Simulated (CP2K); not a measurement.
# PBE0/TZV2P-MOLOPT-PBE0-GTH (core potential) run of CH6FNSi (SMILES NC(F)[SiH3])

What is the energy change on altering one bond length of CH6FNSi at PBE0/TZV2P-MOLOPT-PBE0-GTH (core potential)? 

The results are computed with CP2K 2026.2.

### 1 The structure to begin with

CH6FNSi: 10 atoms, total charge 0, spin state singlet. As SMILES, `NC(F)[SiH3]`. Geometry: relaxed at PBE0-D4/def2-TZVP. This is one conformer, not always the lowest.

Bond lengths: N1–C2 1.404 Å, C2–F3 1.424 Å, C2–Si4 1.905 Å, N1–H5 1.010 Å, N1–H6 1.011 Å, C2–H7 1.095 Å, Si4–H8 1.488 Å, Si4–H9 1.485 Å, Si4–H10 1.484 Å. Some angles: N1–C2–F3 112.9°, N1–C2–Si4 111.4°, F3–C2–Si4 107.5°, N1–C2–H7 109.0°, F3–C2–H7 104.9°, Si4–C2–H7 111.0°, C2–N1–H5 113.5°, C2–N1–H6 113.8°, C2–Si4–H8 108.0°, C2–Si4–H9 109.4°.

### 2 The energy at PBE0/TZV2P-MOLOPT-PBE0-GTH (core potential)

Contents of job.inp:

```
&GLOBAL
  PROJECT job
  RUN_TYPE ENERGY
  PRINT_LEVEL MEDIUM
&END

&FORCE_EVAL
  METHOD Quickstep
  &DFT
    BASIS_SET_FILE_NAME BASIS_MOLOPT_UZH
    BASIS_SET_FILE_NAME BASIS_ADMM_UZH
    POTENTIAL_FILE_NAME POTENTIAL_UZH
    # Quickstep
    &QS
      METHOD GPW
      EPS_DEFAULT 1.0E-10
    &END
    # real-space grids
    &MGRID
      CUTOFF 400
      REL_CUTOFF 50
      NGRIDS 4
    &END
    # isolated system
    &POISSON
      PERIODIC NONE
      POISSON_SOLVER MULTIPOLE
    &END
    # self-consistent field
    &SCF
      SCF_GUESS ATOMIC
      EPS_SCF 1.0E-06
      MAX_SCF 100
      ADDED_MOS 5
      &DIAGONALIZATION
        ALGORITHM STANDARD
      &END
      &MIXING
        METHOD DIRECT_P_MIXING
        ALPHA 0.4
      &END
    &END
    &XC
      &XC_FUNCTIONAL
        &PBE
          SCALE_X 0.75
          SCALE_C 1.0
        &END
      &END
      &HF
        FRACTION 0.25
        &SCREENING
          EPS_SCHWARZ 1.0E-09
        &END
        &MEMORY
          MAX_MEMORY 1050
        &END
      &END
    &END
    &AUXILIARY_DENSITY_MATRIX_METHOD
      ADMM_TYPE ADMMS
      EXCH_CORRECTION_FUNC PBEX
    &END
    &PRINT
      &MOMENTS
        PERIODIC F
        REFERENCE COM
        MAX_MOMENT 1
      &END
      &MO ON
        ENERGIES T
        OCCUPATION_NUMBERS T
        NDIGITS 6
        &EACH
          QS_SCF 0
        &END
        ADD_LAST NUMERIC
      &END
      &HIRSHFELD OFF
      &END
    &END
  &END
  &SUBSYS
    # box in angstrom
    &CELL
      ABC 9.6 10.8 10.4
      PERIODIC NONE
    &END
    &COORD
      SCALED T
      N    0.42636458   0.59865741   0.39213942
      C    0.54769792   0.54053704   0.43717788
      F    0.63668750   0.49986111   0.33612019
      Si   0.50478125   0.39991667   0.54044712
      H    0.36331250   0.54180556   0.34150481
      H    0.44466667   0.67711111   0.34185096
      H    0.60971875   0.60791667   0.49109135
      H    0.40209375   0.32288889   0.46918750
      H    0.44284375   0.44171296   0.66387981
      H    0.63297917   0.32716667   0.56567788
    &END
    &KIND N
      BASIS_SET ORB TZV2P-MOLOPT-PBE0-GTH-q5
      BASIS_SET AUX_FIT admm-tzp-q5
      POTENTIAL GTH-PBE0-q5
    &END
    &KIND C
      BASIS_SET ORB TZV2P-MOLOPT-PBE0-GTH-q4
      BASIS_SET AUX_FIT admm-tzp-q4
      POTENTIAL GTH-PBE0-q4
    &END
    &KIND F
      BASIS_SET ORB TZV2P-MOLOPT-PBE0-GTH-q7
      BASIS_SET AUX_FIT admm-tzp-q7
      POTENTIAL GTH-PBE0-q7
    &END
    &KIND Si
      BASIS_SET ORB TZV2P-MOLOPT-PBE0-GTH-q4
      BASIS_SET AUX_FIT admm-tzp-q4
      POTENTIAL GTH-PBE0-q4
    &END
    &KIND H
      BASIS_SET ORB TZV2P-MOLOPT-PBE0-GTH-q1
      BASIS_SET AUX_FIT admm-tzp-q1
      POTENTIAL GTH-PBE0-q1
    &END
  &END
&END
```

The run is started by

```console
$ OMP_NUM_THREADS=1 cp2k.psmp -i job.inp -o job.out
```

Log:

```text
CP2K| version string:                                       CP2K version 2026.2
[...]
 GLOBAL| Method name                                                        CP2K
[...]
 GLOBAL| Run type                                                         ENERGY
[...]
 DFT| Spin restricted Kohn-Sham (RKS) calculation                            RKS
 DFT| Multiplicity                                                             1
[...]
 DFT| Charge                                                                   0
[...]
 FUNCTIONAL| PBE:
 QS| Method:                                                                 GPW
[...]
 QS| Density cutoff [a.u.]:                                                200.0
[...]
 QS| Relative density cutoff [a.u.]:                                        25.0
[...]
                             - Atoms:                                         10
[...]
                             - Spherical basis functions:                    200
[...]
 Number of electrons:                                                         26
[...]
     1 P_Mix/Diag. 0.40E+00    4.7     2.07909518       -44.5428183732 -4.45E+01
[...]
    16 DIIS/Diag.  0.34E-06    2.6     0.00000040       -47.3088237806 -1.85E-12
  *** SCF run converged in    16 steps ***
[...]
  Overlap energy of the core charge distribution:               0.00000057555329
  Self energy of the core charge distribution:               -122.25377840154218
  Core Hamiltonian energy:                                     34.82929151664149
  Hartree energy:                                              52.38417412756805
  Exchange-correlation energy:                                 -9.43711438001299
  Hartree-Fock Exchange energy:                                -2.83139721877115
  Total energy:                                               -47.30882378056349
[...]
                     Mulliken Population Analysis
 #  Atom  Element  Kind  Atomic population                           Net charge
       1     N        1          5.147951                             -0.147951
       2     C        2          3.943131                              0.056869
       3     F        3          7.319022                             -0.319022
       4     Si       4          3.639072                              0.360928
       5     H        5          0.909094                              0.090906
       6     H        5          0.913857                              0.086143
       7     H        5          0.934260                              0.065740
       8     H        5          1.071597                             -0.071597
       9     H        5          1.063010                             -0.063010
      10     H        5          1.059006                             -0.059006
 # Total charge                             26.000000                 -0.000000
[...]
  Dipole moment [Debye]
    X= -0.9485512E+00 Y=  0.8370221E+00 Z=  0.1640463E+00  Total=      1.2756436
 ENERGY| Total FORCE_EVAL ( QS ) energy [hartree]            -47.308823780563493
[...]
```

Wall time 46 s (1 thread of Arm Neoverse V2, shared host); peak memory 1 GiB.

### 3 The distorted shape at the same level

Contents of molecule.xyz:

```xyz
10

N     -1.641118     1.608348    -1.058411
C      0.455500     0.478500    -0.215300
F      1.309800     0.039200    -1.266300
Si     0.043500    -1.040200     0.858700
H     -2.246418     0.994348    -1.585011
H     -1.465418     2.455648    -1.581411
H      1.050900     1.206200     0.345400
H     -0.942300    -1.872100     0.117600
H     -0.551100    -0.588800     2.142400
H      1.274200    -1.825900     1.121100
```

Contents of gas.inp:

```
&GLOBAL
 PROJECT_NAME gas
 RUN_TYPE ENERGY
 PRINT_LEVEL MEDIUM
&END GLOBAL

&FORCE_EVAL
 METHOD QS
 &DFT
  BASIS_SET_FILE_NAME BASIS_MOLOPT_UZH
  BASIS_SET_FILE_NAME BASIS_ADMM_UZH
  POTENTIAL_FILE_NAME POTENTIAL_UZH
  # Quickstep
  &QS
   METHOD GPW
   EPS_DEFAULT 1.0E-10
  &END QS
  &MGRID
   CUTOFF 400
   REL_CUTOFF 50
   NGRIDS 4
  &END MGRID
  # cluster boundary conditions
  &POISSON
   PERIODIC NONE
   POISSON_SOLVER MULTIPOLE
  &END POISSON
  &SCF
   SCF_GUESS ATOMIC
   EPS_SCF 1.0E-06
   MAX_SCF 40
   &OT
    MINIMIZER CG
    PRECONDITIONER FULL_ALL
   &END OT
   &OUTER_SCF
    EPS_SCF 1.0E-06
    MAX_SCF 8
   &END OUTER_SCF
  &END SCF
  &XC
   &XC_FUNCTIONAL
    &PBE
     SCALE_X 0.75
     SCALE_C 1.0
    &END PBE
   &END XC_FUNCTIONAL
   &HF
    FRACTION 0.25
    &SCREENING
     EPS_SCHWARZ 1.0E-09
    &END SCREENING
    &MEMORY
     MAX_MEMORY 1050
    &END MEMORY
   &END HF
  &END XC
  &AUXILIARY_DENSITY_MATRIX_METHOD
   ADMM_TYPE ADMMS
   EXCH_CORRECTION_FUNC PBEX
  &END AUXILIARY_DENSITY_MATRIX_METHOD
  # extra output
  &PRINT
   &MOMENTS
    PERIODIC F
    REFERENCE COM
    MAX_MOMENT 1
   &END MOMENTS
   &MO_CUBES
    NLUMO 1
    NHOMO -1
    WRITE_CUBE F
   &END MO_CUBES
   &HIRSHFELD OFF
   &END HIRSHFELD
  &END PRINT
 &END DFT
 &SUBSYS
  # vacuum box
  &CELL
   ABC 10.6 11.3 10.7
   PERIODIC NONE
  &END CELL
  &TOPOLOGY
   COORD_FILE_NAME molecule.xyz
   COORD_FILE_FORMAT XYZ
   &CENTER_COORDINATES
   &END CENTER_COORDINATES
  &END TOPOLOGY
  &KIND N
   BASIS_SET ORB TZV2P-MOLOPT-PBE0-GTH-q5
   BASIS_SET AUX_FIT admm-tzp-q5
   POTENTIAL GTH-PBE0-q5
  &END KIND
  &KIND C
   BASIS_SET ORB TZV2P-MOLOPT-PBE0-GTH-q4
   BASIS_SET AUX_FIT admm-tzp-q4
   POTENTIAL GTH-PBE0-q4
  &END KIND
  &KIND F
   BASIS_SET ORB TZV2P-MOLOPT-PBE0-GTH-q7
   BASIS_SET AUX_FIT admm-tzp-q7
   POTENTIAL GTH-PBE0-q7
  &END KIND
  &KIND Si
   BASIS_SET ORB TZV2P-MOLOPT-PBE0-GTH-q4
   BASIS_SET AUX_FIT admm-tzp-q4
   POTENTIAL GTH-PBE0-q4
  &END KIND
  &KIND H
   BASIS_SET ORB TZV2P-MOLOPT-PBE0-GTH-q1
   BASIS_SET AUX_FIT admm-tzp-q1
   POTENTIAL GTH-PBE0-q1
  &END KIND
 &END SUBSYS
&END FORCE_EVAL
```

The run is started by

```console
$ OMP_NUM_THREADS=1 cp2k.psmp gas.inp > gas.out
```

Log (excerpt; [...] marks lines left out):

```text
CP2K| version string:                                       CP2K version 2026.2
[...]
 GLOBAL| Method name                                                        CP2K
[...]
 GLOBAL| Run type                                                         ENERGY
[...]
 DFT| Spin restricted Kohn-Sham (RKS) calculation                            RKS
 DFT| Multiplicity                                                             1
[...]
 DFT| Charge                                                                   0
[...]
 FUNCTIONAL| PBE:
 QS| Method:                                                                 GPW
[...]
 QS| Density cutoff [a.u.]:                                                200.0
[...]
 QS| Relative density cutoff [a.u.]:                                        25.0
[...]
                             - Atoms:                                         10
[...]
                             - Spherical basis functions:                    200
[...]
 Number of electrons:                                                         26
[...]
     1 OT CG       0.15E+00    5.3     0.11116784       -44.8130939122 -4.48E+01
[...]
    30 OT CG       0.91E-01    3.0     0.00000095       -47.1403627745 -3.49E-10
  *** SCF run converged in    30 steps ***
[...]
  Overlap energy of the core charge distribution:               0.00000055927533
  Self energy of the core charge distribution:               -122.25377840154218
  Core Hamiltonian energy:                                     34.16688018847253
  Hartree energy:                                              52.94585331040909
  Exchange-correlation energy:                                 -9.24441778220753
  Hartree-Fock Exchange energy:                                -2.75490064890352
  Total energy:                                               -47.14036277449627
[...]
                     Mulliken Population Analysis
 #  Atom  Element  Kind  Atomic population                           Net charge
       1     N        1          5.356319                             -0.356319
       2     C        2          3.962450                              0.037550
       3     F        3          7.233670                             -0.233670
[...]
  Dipole moment [Debye]
    X=  0.5997285E+00 Y= -0.4408305E+00 Z=  0.7140918E+00  Total=      1.0314713
[...]
 HOMO - LUMO gap [eV] :    3.295403
 ENERGY| Total FORCE_EVAL ( QS ) energy [hartree]            -47.140362774496275
[...]
```

Wall time 2.6 min (1 thread of Arm Neoverse V2, shared host); peak memory 1.1 GiB.

### 4 Summary of results

At PBE0/TZV2P-MOLOPT-PBE0-GTH (core potential):

| quantity | value |
| --- | --- |
| first shape: total energy | -47.30882 Eh |
| first shape: dipole moment | 1.28 D |
| first shape: HOMO energy | -7.96 eV |
| first shape: LUMO energy | 0.79 eV |
| first shape: HOMO–LUMO gap | 8.75 eV |
| distorted shape: total energy | -47.14036 Eh |
| distorted shape: dipole moment | 1.03 D |
| distorted shape: HOMO energy | -6.69 eV |
| distorted shape: LUMO energy | -3.39 eV |
| distorted shape: HOMO–LUMO gap | 3.30 eV |
| energy change with the N1–C2 bond stretched from 1.404 to 2.526 Å | 4.584 eV |

What this shows: One bond (distorted shape) is far stretched, which a spin-restricted single reference describes badly; a broken-symmetry solution may lie lower. With the N1–C2 bond stretched from 1.404 to 2.526 Å the energy rises by 4.58 eV (442 kJ/mol). A restricted reference can't describe the breaking bond well at this length.
